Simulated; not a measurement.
# Cs3SnC3: one candidate of a structure search, part 2 of 2

Aim: relax a trial structure of Cs3SnC3 and see where it ends.

DFT PBE, scalar-relativistic, plane waves, PAW. Earlier steps stand in the parts before.

### 4 Full relaxation

The end of the coarse run is made exact in the group found at a tolerance of 0.06 Å and reduced to its primitive cell.

input.yaml reads:

```yaml
crystal:
  lattice:
    - [6.8226087768, 0.0, 0.0]
    - [0.0, 6.8226087768, 0.0]
    - [0.0, 0.0, 6.8226087768]
  atoms:
    - { symbol: Cs, position: [0.5, 0.0, 0.0] }
    - { symbol: Cs, position: [0.0, 0.5, 0.0] }
    - { symbol: Cs, position: [0.0, 0.0, 0.5] }
    - { symbol: Sn, position: [0.0, 0.0, 0.0] }
    - { symbol: C, position: [0.0, 0.5, 0.5] }
    - { symbol: C, position: [0.5, 0.0, 0.5] }
    - { symbol: C, position: [0.5, 0.5, 0.0] }
basis:
  ecutwfc: 420
kpoints:
  mp_grid: { grid: [6, 6, 6] }
hamiltonian:
  xc: pbe
scf:
  occupations: { method: gaussian, width: 0.1 }
output:
  forces: true
  stress: true
  eigenvalues: true
relax:
  adjacent_minimum: "off"
  f_tol: 0.01
  max_steps: 80
  cell: { stress_tol: 0.05 }
```

Launch:

```
> dft run input.yaml --threads 1 --pin off --max-ram 2048MiB --backend cpu --events-out ev --progress --plain --runs-dir out
```

Standard output, shortened:

```text
Warning: RAYON_NUM_THREADS=1 ignored (pool sized by the plan → 1); use --threads N
[...]
Pseudopotentials: kind: paw
Pseudopotential: Cs, paw, valence charge 9, recommended cutoff 420 eV (normal), Cs.paw
Pseudopotential: Sn, paw, valence charge 14, recommended cutoff 420 eV (normal), Sn.paw
Pseudopotential: C, paw, valence charge 4, recommended cutoff 420 eV (normal), C.paw
Functional definition: PBE
[...]
Crystal: 7 atoms, lattice volume = 317.579 Å³
Basis set: ecut = 420 eV, 6187 PW (Γ), exchange–correlation on 96×96×96 points (8 copies of the dense FFT grid, shifted against one another)
Bands: 34, of which v1, the nominal top of the filled ones, is band 27 counted from 1 (26 counted from 0)
Symmetry: 48 space group operations
Space group: Pm-3m (ITA 221), of the structure as read, at distance tolerance 6.8e-5 Å
k-points: 20 of 216
[...]
  atom   6  C     -0.00000000    -0.00000000     0.00000000
  atom   7  C      0.00000000    -0.00000000     0.00000000
[...]
--- Stress (GPa, compression-positive) ---
       -0.002103       0.000000      -0.000000
       -0.000000      -0.002103       0.000000
       -0.000000       0.000000      -0.002103
  P = ⅓ Tr σ = -0.0021 GPa (-0.021 kbar)
--- Band table (eV; the first three rows and the last of 20) ---
[...]
--- Relaxed structure (1 steps of the walk, 1 accepted, 1 SCFs on fresh bases) ---
  F+E_penalty+E_count = -23767.40231067 eV   max|allowed force component| = 5.501e-30 eV/Å   (the final SCF, on the basis selected at the relaxed cell)
  cell:  # Å, volume = 317.5787 Å³
    - [6.8226087768, 0.0, 0.0]
    - [0.0, 6.8226087768, 0.0]
    - [0.0, 0.0, 6.8226087768]
  atoms:
    - { symbol: Cs, position: [0.5, 0.0, 0.0] }
    - { symbol: Cs, position: [0.0, 0.5, 0.0] }
    - { symbol: Cs, position: [0.0, 0.0, 0.5] }
    - { symbol: Sn, position: [0.0, 0.0, 0.0] }
    - { symbol: C, position: [0.0, 0.5, 0.5] }
    - { symbol: C, position: [0.5, 0.0, 0.5] }
    - { symbol: C, position: [0.5, 0.5, 0.0] }
```

It took 18 s on 1 thread of AMD EPYC 9R14 (Zen 4), shared host; peak memory 0.64 GiB.

The steps of the relaxation:

```
step  E - E(step 1) (eV/cell)  largest force component (eV/Å)  pressure (GPa)  volume (Å³)
   1                   0.0000                          0.0000            0.00       317.58
   2                   0.0000                          0.0000            0.00       317.58
```

Step 1 is the start. Step 2 repeats the geometry before it on a plane-wave basis chosen anew for that cell, so its energy need not be comparable with the rows above.

|  | before | after | change |
| --- | --- | --- | --- |
| a (Å) | 6.823 | 6.823 | 0.0 % |
| b (Å) | 6.823 | 6.823 | 0.0 % |
| c (Å) | 6.823 | 6.823 | 0.0 % |
| volume (Å³/atom) | 45.37 | 45.37 | 0.0 % |
| shortest distance (Å) | 3.411 | 3.411 | 0.0 % |
| space group (0.01 Å) | Pm-3m | Pm-3m | same |

The run keeps the 48 symmetry operations of the start, so it could not have lowered the symmetry.

### 5 What came out

This closing draws on all 2 parts. Changes of volume or cell count from the first structure of part 1.

| quantity | value |
| --- | --- |
| symmetry at the end (tolerance 0.05 Å) | space group Pm-3m (No. 221) |
| conventional cell | a = 6.823 Å, b = 6.823 Å, c = 6.823 Å, α = 90.00°, β = 90.00°, γ = 90.00° |
| volume | 45.37 Å³/atom |
| energy over the elements, grey Sn | +3.14 eV/atom |
| gap on the mesh | none (metal) |

The space group Pm-3m (No. 221) is kept, and the volume per atom grows by 18.2 % from the first guess. The formation energy is positive, so the separate elements lie lower. No finished test with a distortion of lower symmetry is shown, so the end may be a saddle point.
